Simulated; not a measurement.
# Cs2AgS2: a trial structure relaxed, part 2 of 3

Aim: relax Cs2AgS2 from this start, YAl2Si2 type (P-3m1, No. 164), and see where it ends.

DFT PBE, scalar-relativistic, plane waves, PAW.

## (3) Rough relaxation on the coarse mesh

Input file input.yaml:

```yaml
crystal:
  lattice:
    - [4.997883219, 0.0, 0.0]
    - [-2.4989416096, 4.3282938328, 0.0]
    - [0.0, 0.0, 7.8405382159]
  atoms:
    - { symbol: Cs, position: [0.3333333333, 0.6666666667, 0.2599] }
    - { symbol: Cs, position: [0.6666666667, 0.3333333333, 0.7401] }
    - { symbol: Ag, position: [0.0, 0.0, 0.0] }
    - { symbol: S, position: [0.3333333333, 0.6666666667, 0.6444] }
    - { symbol: S, position: [0.6666666667, 0.3333333333, 0.3556] }
basis:
  ecutwfc: 420
kpoints:
  mp_grid: { grid: [6, 6, 2] }
hamiltonian:
  xc: pbe
scf:
  occupations: { method: gaussian, width: 0.1 }
  lower_state_search: "off"
output:
  forces: true
  stress: true
  eigenvalues: true
relax:
  adjacent_minimum: "off"
  f_tol: 0.04
  max_steps: 70
  cell: { stress_tol: 0.4 }
```

Launch:

```
> dft run input.yaml --threads 1 --pin off --max-ram 2560MiB --backend cpu --events-out ev --progress --plain --runs-dir out
```

Output:

```text
Warning: RAYON_NUM_THREADS=1 ignored (pool sized by the plan → 1); use --threads N
Engine: dft, aarch64-unknown-linux-gnu
Pseudopotentials: kind: paw
Pseudopotential: Cs, paw, valence charge 9, recommended cutoff 420 eV (normal), Cs.paw
Pseudopotential: Ag, paw, valence charge 19, recommended cutoff 420 eV (normal), Ag.paw
Pseudopotential: S, paw, valence charge 6, recommended cutoff 420 eV (normal), S.paw
Functional definition: PBE
  parameter kappa = 0.804
  parameter beta = 0.06672455060314922
  exchange = pbe_x(kappa = kappa, mu = beta*pi^2/3)
  correlation = pbe_c(beta = beta)
Crystal: 5 atoms, lattice volume = 169.609 Å³
Basis set: ecut = 420 eV, 3357 PW (Γ), exchange–correlation on 72×72×108 points (8 copies of the dense FFT grid, shifted against one another)
Bands: 30, of which v1, the nominal top of the filled ones, is band 25 counted from 1 (24 counted from 0)
Symmetry: 12 space group operations
Space group: P-3m1 (ITA 164), of the structure as read, at distance tolerance 5.5e-5 Å
k-points: 14 of 72
Non-local potential: Cs, projectors of the file, l = 0: 3, l = 1: 2, l = 2: 2, l = 3: 2
Non-local potential: Ag, projectors of the file, l = 0: 3, l = 1: 2, l = 2: 2, l = 3: 1
Non-local potential: S, projectors of the file, l = 0: 2, l = 1: 2, l = 2: 2
PAW form: soft (Blöchl's): semilocal exchange-correlation on the pseudo side does not see the compensation charge
PAW one-centre angular grid: Cs, 194 points (default); XC on 64 Gauss nodes
PAW one-centre angular grid: Ag, 590 points (default); XC on 64 Gauss nodes
PAW one-centre angular grid: S, 110 points (default); XC on 64 Gauss nodes
Initial density: superposition of atomic densities (neutral atoms: chi_scale 0, normalization atom), corrected by the library's trained network
Initial wavefunctions: pseudopotential atomic-orbital guess
Functional: x = pbe(κ = 0.804, μ = 0.2195149727645171), c = pbe(β = 0.06672455060314922)
SCF iter   1: F=—  HF=-20734.161717 eV  |F-HF|=—  |Δ(HF+E_count)|=         —  Δρ=5.12e-3  dr2=3.47e-2  ethr=1.77e-3  ⟨swp⟩=7.8  Hψ=1940  notcnv=0
preconditioner: auto → LDOS  [insulator: Δε(μ)=0.105 eV  Ē_g=7.974 eV  σ=0.100 eV  W_gap=0.51  n_scr=34 (ndim 8)  ℏωp=17.3 eV  f_vac=0.054  D(μ)=4.19/eV (n_scr^D=22)  ε∞_Penn≈5.7  β→1.0]
SCF iter   2: F=—  HF=-20734.158020 eV  |F-HF|=—  |Δ(HF+E_count)|=   3.70e-3  Δρ=3.04e-3  dr2=1.23e-2  ethr=7.07e-5  ⟨swp⟩=2.0  Hψ=797  notcnv=0
SCF iter   3: F=—  HF=-20734.155747 eV  |F-HF|=—  |Δ(HF+E_count)|=   2.27e-3  Δρ=3.56e-4  dr2=3.23e-4  ethr=2.51e-5  ⟨swp⟩=2.0  Hψ=662  notcnv=0
SCF iter   4: F=—  HF=-20734.155808 eV  |F-HF|=—  |Δ(HF+E_count)|=   6.13e-5  Δρ=3.23e-4  dr2=1.72e-4  ethr=6.58e-7  ⟨swp⟩=2.0  Hψ=760  notcnv=0
SCF iter   5: F=—  HF=-20734.155772 eV  |F-HF|=—  |Δ(HF+E_count)|=   3.61e-5  Δρ=4.94e-5  dr2=1.41e-5  ethr=3.50e-7  ⟨swp⟩=2.0  Hψ=682  notcnv=0
SCF iter   6: F=—  HF=-20734.155780 eV  |F-HF|=—  |Δ(HF+E_count)|=   8.19e-6  Δρ=1.70e-5  dr2=6.46e-7  ethr=2.87e-8  ⟨swp⟩=2.9  Hψ=636  notcnv=0
SCF iter   7: F=—  HF=-20734.155780 eV  |F-HF|=—  |Δ(HF+E_count)|=   7.74e-8  Δρ=4.86e-6  dr2=1.09e-7  ethr=2.04e-10  ⟨swp⟩=7.0  Hψ=1835  notcnv=0
SCF iter   8: F=-20734.155780 eV  HF=-20734.155780 eV  |F-HF|=1.43e-9  |Δ(HF+E_count)|=   1.30e-8  Δρ=8.21e-7  dr2=1.19e-9  ethr=2.04e-10  ⟨swp⟩=4.0  Hψ=1264  notcnv=0
SCF 1 converged in 8 iterations: F = -20734.155780 eV  dr2 = 1.19e-9
relax step   1: F+E_penalty+E_count = -20734.15578002 eV  Δ(F+E_penalty+E_count) = +0.000e0 eV  max|allowed force component| = 1.026e0 eV/Å  Δτ_max = 0.0000 Å  P = +5.172 GPa  Ω = 169.609 Å³  (8 SCF iters, dr2 threshold 1.00e-7 eV, accepted)
Crystal: 5 atoms, lattice volume = 186.769 Å³
Basis set: ecut = 420 eV, 3669 PW (Γ), exchange–correlation on 72×72×108 points (8 copies of the dense FFT grid, shifted against one another)
Initial density: handed on by an earlier stage of this run
Initial wavefunctions: those handed on with the density
SCF iter   1: F=—  HF=-20735.121788 eV  |F-HF|=—  |Δ(HF+E_count)|=         —  Δρ=1.35e-2  dr2=1.84e0  ethr=3.10e-3  ⟨swp⟩=8.7  Hψ=2113  notcnv=0
preconditioner: auto → LDOS  [metal: Δε(μ)=0.021 eV  Ē_g=7.834 eV  σ=0.100 eV  W_gap=0.11  n_scr=34 (ndim 8)  ℏωp=16.5 eV  f_vac=0.077  D(μ)=8.82/eV (n_scr^D=96)  β→1.0]
SCF iter   2: F=—  HF=-20734.925697 eV  |F-HF|=—  |Δ(HF+E_count)|=   1.96e-1  Δρ=3.30e-3  dr2=2.79e-2  ethr=3.10e-3  ⟨swp⟩=2.4  Hψ=595  notcnv=0  defer=2
SCF iter   3: F=—  HF=-20734.928609 eV  |F-HF|=—  |Δ(HF+E_count)|=   2.91e-3  Δρ=2.13e-3  dr2=1.73e-2  ethr=5.70e-5  ⟨swp⟩=2.0  Hψ=780  notcnv=0  defer=2
SCF iter   4: F=—  HF=-20734.924361 eV  |F-HF|=—  |Δ(HF+E_count)|=   4.25e-3  Δρ=3.91e-4  dr2=3.92e-4  ethr=3.54e-5  ⟨swp⟩=2.0  Hψ=642  notcnv=0  defer=2
SCF iter   5: F=—  HF=-20734.924451 eV  |F-HF|=—  |Δ(HF+E_count)|=   8.97e-5  Δρ=3.48e-4  dr2=2.19e-4  ethr=7.99e-7  ⟨swp⟩=2.0  Hψ=767  notcnv=0  defer=2
SCF iter   6: F=—  HF=-20734.924394 eV  |F-HF|=—  |Δ(HF+E_count)|=   5.65e-5  Δρ=8.29e-5  dr2=1.37e-5  ethr=4.47e-7  ⟨swp⟩=2.0  Hψ=717  notcnv=0  defer=2
SCF iter   7: F=—  HF=-20734.924393 eV  |F-HF|=—  |Δ(HF+E_count)|=   8.68e-7  Δρ=2.00e-5  dr2=1.40e-6  ethr=2.80e-8  ⟨swp⟩=2.0  Hψ=751  notcnv=0  defer=2
SCF iter   8: F=-20734.924393 eV  HF=-20734.924393 eV  |F-HF|=4.16e-9  |Δ(HF+E_count)|=   1.22e-7  Δρ=4.42e-6  dr2=5.98e-8  ethr=1.02e-9  ⟨swp⟩=7.2  Hψ=1931  notcnv=0
SCF 2 converged in 8 iterations: F = -20734.924393 eV  dr2 = 5.98e-8
relax step   2: F+E_penalty+E_count = -20734.92439317 eV  Δ(F+E_penalty+E_count) = -7.686e-1 eV  max|allowed force component| = 4.223e-1 eV/Å  Δτ_max = 0.1881 Å  P = +1.802 GPa  Ω = 186.769 Å³  energy of the carried Pulay correction = -1.015e-3 eV  (8 SCF iters, dr2 threshold 5.00e-7 eV, accepted)
Crystal: 5 atoms, lattice volume = 198.913 Å³
Basis set: ecut = 420 eV, 3919 PW (Γ), exchange–correlation on 72×72×108 points (8 copies of the dense FFT grid, shifted against one another)
iter 1 solved again at ethr=2.27e-4 eV; its pass at ethr=3.10e-3 eV (dr2=1.11e-1 eV) is discarded
SCF iter   1: F=—  HF=-20735.452431 eV  |F-HF|=—  |Δ(HF+E_count)|=         —  Δρ=5.57e-3  dr2=1.13e-1  ethr=2.27e-4  ⟨swp⟩=1.5  Hψ=2517  notcnv=0
preconditioner: auto → LDOS  [metal: Δε(μ)=0.031 eV  Ē_g=7.938 eV  σ=0.100 eV  W_gap=0.17  n_scr=34 (ndim 8)  ℏωp=16.0 eV  f_vac=0.089  D(μ)=8.83/eV (n_scr^D=96)  β→1.0]
SCF iter   2: F=—  HF=-20735.450866 eV  |F-HF|=—  |Δ(HF+E_count)|=   1.57e-3  Δρ=4.27e-3  dr2=8.43e-2  ethr=2.27e-4  ⟨swp⟩=2.4  Hψ=761  notcnv=0
SCF iter   3: F=—  HF=-20735.431094 eV  |F-HF|=—  |Δ(HF+E_count)|=   1.98e-2  Δρ=6.36e-4  dr2=8.26e-4  ethr=1.72e-4  ⟨swp⟩=2.0  Hψ=685  notcnv=0
SCF iter   4: F=—  HF=-20735.431207 eV  |F-HF|=—  |Δ(HF+E_count)|=   1.13e-4  Δρ=4.78e-4  dr2=4.36e-4  ethr=1.69e-6  ⟨swp⟩=2.0  Hψ=751  notcnv=0
SCF iter   5: F=—  HF=-20735.431222 eV  |F-HF|=—  |Δ(HF+E_count)|=   1.50e-5  Δρ=8.22e-5  dr2=2.26e-5  ethr=8.89e-7  ⟨swp⟩=2.3  Hψ=700  notcnv=0
SCF iter   6: F=—  HF=-20735.431228 eV  |F-HF|=—  |Δ(HF+E_count)|=   6.16e-6  Δρ=2.65e-5  dr2=1.91e-6  ethr=4.62e-8  ⟨swp⟩=2.1  Hψ=661  notcnv=0
SCF iter   7: F=-20735.431229 eV  HF=-20735.431229 eV  |F-HF|=8.84e-8  |Δ(HF+E_count)|=   4.33e-7  Δρ=7.75e-6  dr2=2.27e-7  ethr=1.02e-9  ⟨swp⟩=7.1  Hψ=2029  notcnv=0
SCF 3 converged in 7 iterations: F = -20735.431229 eV  dr2 = 2.27e-7
relax step   3: F+E_penalty+E_count = -20735.43122858 eV  Δ(F+E_penalty+E_count) = -5.068e-1 eV  max|allowed force component| = 6.750e-1 eV/Å  Δτ_max = 0.1777 Å  P = +0.664 GPa  Ω = 198.913 Å³  energy of the carried Pulay correction = -1.676e-3 eV  (7 SCF iters, dr2 threshold 5.00e-7 eV, accepted)
[... from here on, the SCF cycles and remarks between the steps are left out ...]
relax step   4: F+E_penalty+E_count = -20735.84150078 eV  Δ(F+E_penalty+E_count) = -4.103e-1 eV  max|allowed force component| = 7.729e-1 eV/Å  Δτ_max = 0.1948 Å  P = +0.123 GPa  Ω = 204.151 Å³  energy of the carried Pulay correction = -1.948e-3 eV  (7 SCF iters, dr2 threshold 5.00e-7 eV, accepted)
relax step   5: F+E_penalty+E_count = -20736.19348742 eV  Δ(F+E_penalty+E_count) = -3.520e-1 eV  max|allowed force component| = 7.681e-1 eV/Å  Δτ_max = 0.1949 Å  P = -0.285 GPa  Ω = 206.015 Å³  energy of the carried Pulay correction = -2.043e-3 eV  (7 SCF iters, dr2 threshold 5.00e-7 eV, accepted)
relax step   6: F+E_penalty+E_count = -20736.50224829 eV  Δ(F+E_penalty+E_count) = -3.088e-1 eV  max|allowed force component| = 6.794e-1 eV/Å  Δτ_max = 0.1950 Å  P = -0.555 GPa  Ω = 205.253 Å³  energy of the carried Pulay correction = -2.005e-3 eV  (7 SCF iters, dr2 threshold 5.00e-7 eV, accepted)
relax step   7: F+E_penalty+E_count = -20736.80100394 eV  Δ(F+E_penalty+E_count) = -2.988e-1 eV  max|allowed force component| = 5.880e-1 eV/Å  Δτ_max = 0.2000 Å  P = -0.748 GPa  Ω = 202.480 Å³  energy of the carried Pulay correction = -1.862e-3 eV  (8 SCF iters, dr2 threshold 5.00e-7 eV, accepted)
relax step   8: F+E_penalty+E_count = -20737.06701025 eV  Δ(F+E_penalty+E_count) = -2.660e-1 eV  max|allowed force component| = 4.480e-1 eV/Å  Δτ_max = 0.1949 Å  P = -0.897 GPa  Ω = 197.196 Å³  energy of the carried Pulay correction = -1.585e-3 eV  (8 SCF iters, dr2 threshold 5.00e-7 eV, accepted)
relax step   9: F+E_penalty+E_count = -20737.29852720 eV  Δ(F+E_penalty+E_count) = -2.315e-1 eV  max|allowed force component| = 2.586e-1 eV/Å  Δτ_max = 0.1950 Å  P = -0.967 GPa  Ω = 189.257 Å³  energy of the carried Pulay correction = -1.154e-3 eV  (7 SCF iters, dr2 threshold 5.00e-7 eV, accepted)
relax step  10: F+E_penalty+E_count = -20737.50298724 eV  Δ(F+E_penalty+E_count) = -2.045e-1 eV  max|allowed force component| = 8.058e-2 eV/Å  Δτ_max = 0.1945 Å  P = -0.807 GPa  Ω = 177.575 Å³  energy of the carried Pulay correction = -4.835e-4 eV  (9 SCF iters, dr2 threshold 5.00e-7 eV, accepted)
relax step  11: F+E_penalty+E_count = -20737.64376737 eV  Δ(F+E_penalty+E_count) = -1.408e-1 eV  max|allowed force component| = 5.123e-3 eV/Å  Δτ_max = 0.1592 Å  P = -0.047 GPa  Ω = 165.946 Å³  energy of the carried Pulay correction = +2.301e-4 eV  (7 SCF iters, dr2 threshold 5.00e-7 eV, accepted)
relax step  12: F+E_penalty+E_count = -20737.69873394 eV  Δ(F+E_penalty+E_count) = -5.497e-2 eV  max|allowed force component| = 1.285e-1 eV/Å  Δτ_max = 0.1027 Å  P = +0.075 GPa  Ω = 164.193 Å³  energy of the carried Pulay correction = +3.419e-4 eV  (7 SCF iters, dr2 threshold 5.00e-7 eV, accepted)
relax step  13: F+E_penalty+E_count = -20737.73196450 eV  Δ(F+E_penalty+E_count) = -3.323e-2 eV  max|allowed force component| = 9.762e-2 eV/Å  Δτ_max = 0.1070 Å  P = +0.673 GPa  Ω = 166.164 Å³  energy of the carried Pulay correction = +2.162e-4 eV  (8 SCF iters, dr2 threshold 5.00e-7 eV, accepted)
relax step  14: F+E_penalty+E_count = -20737.75110707 eV  Δ(F+E_penalty+E_count) = -1.914e-2 eV  max|allowed force component| = 3.683e-2 eV/Å  Δτ_max = 0.0188 Å  P = +0.039 GPa  Ω = 171.627 Å³  energy of the carried Pulay correction = -1.246e-4 eV  (8 SCF iters, dr2 threshold 5.00e-7 eV, accepted)
relax step  15: F+E_penalty+E_count = -20737.75599698 eV  Δ(F+E_penalty+E_count) = -4.890e-3 eV  max|allowed force component| = 5.819e-2 eV/Å  Δτ_max = 0.0595 Å  P = +0.014 GPa  Ω = 175.408 Å³  energy of the carried Pulay correction = -3.542e-4 eV  (10 SCF iters, accepted)
relax step  16: F+E_penalty+E_count = -20737.75728301 eV  Δ(F+E_penalty+E_count) = -1.286e-3 eV  max|allowed force component| = 1.330e-2 eV/Å  Δτ_max = 0.0252 Å  P = -0.024 GPa  Ω = 177.546 Å³  energy of the carried Pulay correction = -4.818e-4 eV  (7 SCF iters, dr2 threshold 2.12e-7 eV, accepted)
Basis set: ecut = 420 eV, 3409 PW (Γ), exchange–correlation on 64×64×128 points (8 copies of the dense FFT grid, shifted against one another)
Initial wavefunctions: pseudopotential atomic-orbital guess (no wavefunctions were taken with the density)
iter 1 solved again at ethr=7.09e-7 eV; its pass at ethr=3.10e-3 eV (dr2=3.47e-4 eV) is discarded
SCF iter   1: F=—  HF=-20737.760178 eV  |F-HF|=—  |Δ(HF+E_count)|=         —  Δρ=2.68e-4  dr2=1.12e-5  ethr=7.09e-7  ⟨swp⟩=3.0  Hψ=3094  notcnv=0
preconditioner: auto → LDOS  [metal: Δε(μ)=0.034 eV  Ē_g=8.135 eV  σ=0.100 eV  W_gap=0.19  n_scr=36 (ndim 8)  ℏωp=17.0 eV  f_vac=0.165  D(μ)=5.75/eV (n_scr^D=36)  β→1.0]
SCF iter   2: F=—  HF=-20737.761643 eV  |F-HF|=—  |Δ(HF+E_count)|=   1.47e-3  Δρ=5.88e-5  dr2=4.37e-6  ethr=2.29e-8  ⟨swp⟩=2.0  Hψ=766  notcnv=0
SCF iter   3: F=—  HF=-20737.761748 eV  |F-HF|=—  |Δ(HF+E_count)|=   1.05e-4  Δρ=1.15e-5  dr2=2.36e-7  ethr=8.92e-9  ⟨swp⟩=2.1  Hψ=758  notcnv=0
SCF iter   4: F=—  HF=-20737.761749 eV  |F-HF|=—  |Δ(HF+E_count)|=   6.47e-7  Δρ=6.33e-6  dr2=9.67e-8  ethr=4.83e-10  ⟨swp⟩=2.0  Hψ=766  notcnv=0
SCF iter   5: F=—  HF=-20737.761749 eV  |F-HF|=—  |Δ(HF+E_count)|=   2.21e-9  Δρ=4.56e-6  dr2=5.55e-8  ethr=1.97e-10  ⟨swp⟩=2.9  Hψ=644  notcnv=0
SCF iter   6: F=—  HF=-20737.761749 eV  |F-HF|=—  |Δ(HF+E_count)|=   9.36e-9  Δρ=1.99e-6  dr2=9.79e-9  ethr=1.13e-10  ⟨swp⟩=2.1  Hψ=549  notcnv=0
SCF iter   7: F=-20737.761749 eV  HF=-20737.761749 eV  |F-HF|=9.60e-10  |Δ(HF+E_count)|=   1.83e-9  Δρ=6.47e-7  dr2=1.17e-9  ethr=6.53e-12  ⟨swp⟩=4.5  Hψ=1566  notcnv=0
SCF 17 converged in 7 iterations: F = -20737.761749 eV  dr2 = 1.17e-9
relax step  17: F+E_penalty+E_count = -20737.76174906 eV  Δ(F+E_penalty+E_count) = -4.466e-3 eV  max|allowed force component| = 1.354e-2 eV/Å  Δτ_max = 0.0000 Å  P = +0.029 GPa  Ω = 177.546 Å³  stress off target by 1.28e-1 GPa  SCF on the basis re-selected at this cell (its energy is not comparable with the rows above)  (7 SCF iters)
basis re-selected at this cell: Δ(F+E_penalty+E_count) = -4.466e-3 eV, ΔP = +0.053 GPa vs the last step (what re-selecting the basis moved, of the pressure what is left beyond the Pulay correction that the steps carried, after the strain that the cell walked since its last selection, with what the two solves' SCF thresholds leave and, on support functions, any second-order correction that the steps lacked; it is no measure of the basis error at this ecutwfc). The dense FFT grid was sized anew with the basis: this SCF ran on 32×32×64 points, the steps before it on 36×36×54, so part of this shift can come from that change (see relax.cell in the input reference). This SCF's stress stands 1.28e-1 GPa from its target on what of the cell is left free (relax.cell.stress_tol is 4.00e-1 GPa) and its largest allowed force component is 1.35e-2 eV/Å (relax.f_tol is 4.00e-2 eV/Å): within both
SCF converged after 7 iterations
Free energy (F): -20737.761749 eV
Harris-Foulkes:  -20737.761749 eV  (|F-HF|=9.60e-10)
Internal energy: -20737.732992 eV  (E = F + TS)
E sigma→0 (E₀):  -20737.747371 eV
Entropy (-TS):   -0.028757 eV (-5.751 meV/atom)
Fermi energy:    5.845726 eV
--- Per-component energies (eV) ---
  E_band       = -506.629932
  E_kinetic    = 1023.894393
  E_local      = -6150.001416  (includes V_loc(G=0)·N_el)
  E_nonlocal   = 199.883486
  E_hartree    = 2772.656071
  E_xc         = -726.507449
  E_vxc        = -661.066406  (∫ρ·V_xc dr)
  E_paw        = -15237.219295  (= ΣΔE_a)
  E_vpaw       = -464.654064  (= ΣTr[D̂ρ^β])
  E_aug_tail   = 0.000310  (compensation charges beyond the density's cutoff)
  E_ewald      = -2620.439091
  E_smearing   = -0.028757  (= −TS)
  E_closure    = 0.000000  (closes the sum)
  Σ components = -20737.761749   (vs F -20737.761749, Δ=0.00e0)
--- Forces (eV/Å), atoms counted from 1 ---
  atom   1  Cs    -0.00000000    -0.00000000     0.00758053
  atom   2  Cs     0.00000000     0.00000000    -0.00758053
  atom   3  Ag    -0.00000000     0.00000000     0.00000000
  atom   4  S      0.00000000     0.00000000     0.01353682
  atom   5  S      0.00000000     0.00000000    -0.01353682
  max |Σ_I F_I| component: 1.85e-17 eV/Å
--- Stress (GPa, compression-positive) ---
       -0.020887      -0.000000       0.000000
       -0.000000      -0.020887      -0.000000
        0.000000      -0.000000       0.127557
  P = ⅓ Tr σ = 0.0286 GPa (0.286 kbar)
--- Band table (eV; the first three rows and the last of 14) ---
  k-point 0: bands = ["-85.0083", "-48.5645", "-48.4671", "-48.4671", "-15.9792", "-15.9444", "-6.0690", "-4.9046", "-2.7439", "-2.7320", "-2.7320", "-2.6666", "-2.6666", "-2.5979", "1.8391", "1.8391", "2.2941", "2.6188", "2.6188", "4.0525", "4.7663", "4.7663", "5.0096", "5.3227", "5.3227", "6.5041", "8.6111", "8.8008", "10.1110", "10.2476"]
  k-point 1: bands = ["-85.0083", "-48.5645", "-48.4671", "-48.4671", "-15.9752", "-15.9485", "-6.0589", "-4.9148", "-2.9283", "-2.7147", "-2.7147", "-2.6844", "-2.6844", "-2.3912", "1.8388", "1.8388", "2.2974", "2.6204", "2.6204", "4.0236", "4.6955", "4.7767", "4.7767", "5.3137", "5.3137", "7.4864", "7.5335", "10.0210", "10.0618", "10.1293"]
  k-point 2: bands = ["-85.0083", "-48.5645", "-48.4671", "-48.4671", "-15.9685", "-15.9379", "-5.9964", "-5.0072", "-2.9533", "-2.7827", "-2.7681", "-2.6930", "-2.6303", "-2.5418", "1.9322", "2.0263", "2.3572", "2.5857", "2.6138", "3.7158", "4.4010", "4.4370", "5.1178", "5.3892", "5.5826", "7.1329", "8.4647", "8.8915", "9.1522", "10.0151"]
  k-point 13: bands = ["-85.0083", "-48.5645", "-48.4672", "-48.4672", "-15.9229", "-15.9229", "-5.5379", "-5.5379", "-3.0699", "-3.0054", "-2.9049", "-2.9049", "-2.6515", "-2.6515", "2.2432", "2.3984", "2.3984", "2.6754", "2.6754", "2.8584", "3.9829", "3.9829", "5.0161", "5.8401", "5.8401", "8.1682", "8.8139", "8.9142", "8.9142", "10.0073"]
--- Relaxed structure (16 steps of the walk, 16 accepted, 1 SCFs on fresh bases) ---
  F+E_penalty+E_count = -20737.76174906 eV   max|allowed force component| = 1.354e-2 eV/Å   (the final SCF, on the basis selected at the relaxed cell)
  cell:  # Å, volume = 177.5457 Å³
    - [4.764466656760006, 5.503865348569906e-11, 4.8109833672769116e-33]
    - [-2.382233328427668, 4.126149160210559, -5.9883737731251646e-33]
    - [7.547335000581388e-33, -6.490253441765018e-33, 9.031313162178112]
  atoms:
    - { symbol: Cs, position: [0.33333333333333337, 0.6666666666666666, 0.2920487854367214] }
    - { symbol: Cs, position: [0.6666666666666667, 0.3333333333333333, 0.7079512145632786] }
    - { symbol: Ag, position: [2.3211081651044127e-34, 3.2630608741398876e-35, 1.0620026910656254e-18] }
    - { symbol: S, position: [0.33333333333333337, 0.6666666666666666, 0.8944905150168806] }
    - { symbol: S, position: [0.6666666666666667, 0.3333333333333333, 0.10550948498311963] }
```

Wall time 86 s (1 thread of Arm Neoverse V2, shared host); peak memory 0.45 GiB.

Step by step:

| step | E - E(step 1) (eV/cell) | largest force component (eV/Å) | pressure (GPa) | volume (Å³) |
| --- | --- | --- | --- | --- |
| 1 | 0.0000 | 1.0261 | 5.17 | 169.61 |
| 2 | -0.7686 | 0.4223 | 1.80 | 186.77 |
| 3 | -1.2754 | 0.6750 | 0.66 | 198.91 |
| 4 | -1.6857 | 0.7729 | 0.12 | 204.15 |
| 5 | -2.0377 | 0.7681 | -0.29 | 206.01 |
| 6 | -2.3465 | 0.6794 | -0.55 | 205.25 |
| 7 | -2.6452 | 0.5880 | -0.75 | 202.48 |
| 8 | -2.9112 | 0.4480 | -0.90 | 197.20 |
| 9 | -3.1427 | 0.2586 | -0.97 | 189.26 |
| 10 | -3.3472 | 0.0806 | -0.81 | 177.57 |
| 11 | -3.4880 | 0.0051 | -0.05 | 165.95 |
| 12 | -3.5430 | 0.1285 | 0.07 | 164.19 |
| 13 | -3.5762 | 0.0976 | 0.67 | 166.16 |
| 14 | -3.5953 | 0.0368 | 0.04 | 171.63 |
| 15 | -3.6002 | 0.0582 | 0.01 | 175.41 |
| 16 | -3.6015 | 0.0133 | -0.02 | 177.55 |
| 17 | -3.6060 | 0.0135 | 0.03 | 177.55 |

Step 1 is the start. Step 17 repeats the geometry before it on a plane-wave basis chosen anew for that cell, so its energy need not be comparable with the rows above.

|  | before | after | change |
| --- | --- | --- | --- |
| a (Å) | 4.998 | 4.764 | -4.7 % |
| b (Å) | 4.998 | 4.764 | -4.7 % |
| c (Å) | 7.841 | 9.031 | +15.2 % |
| volume (Å³/atom) | 33.92 | 35.51 | +4.7 % |
| shortest distance (Å) | 2.981 | 2.911 | -2.4 % |
| space group (0.01 Å) | P-3m1 | P-3m1 | same |

Forces and stress were held to the start's 12 operations: a distortion of lower symmetry was not tested.

[end of part 2 of 3]
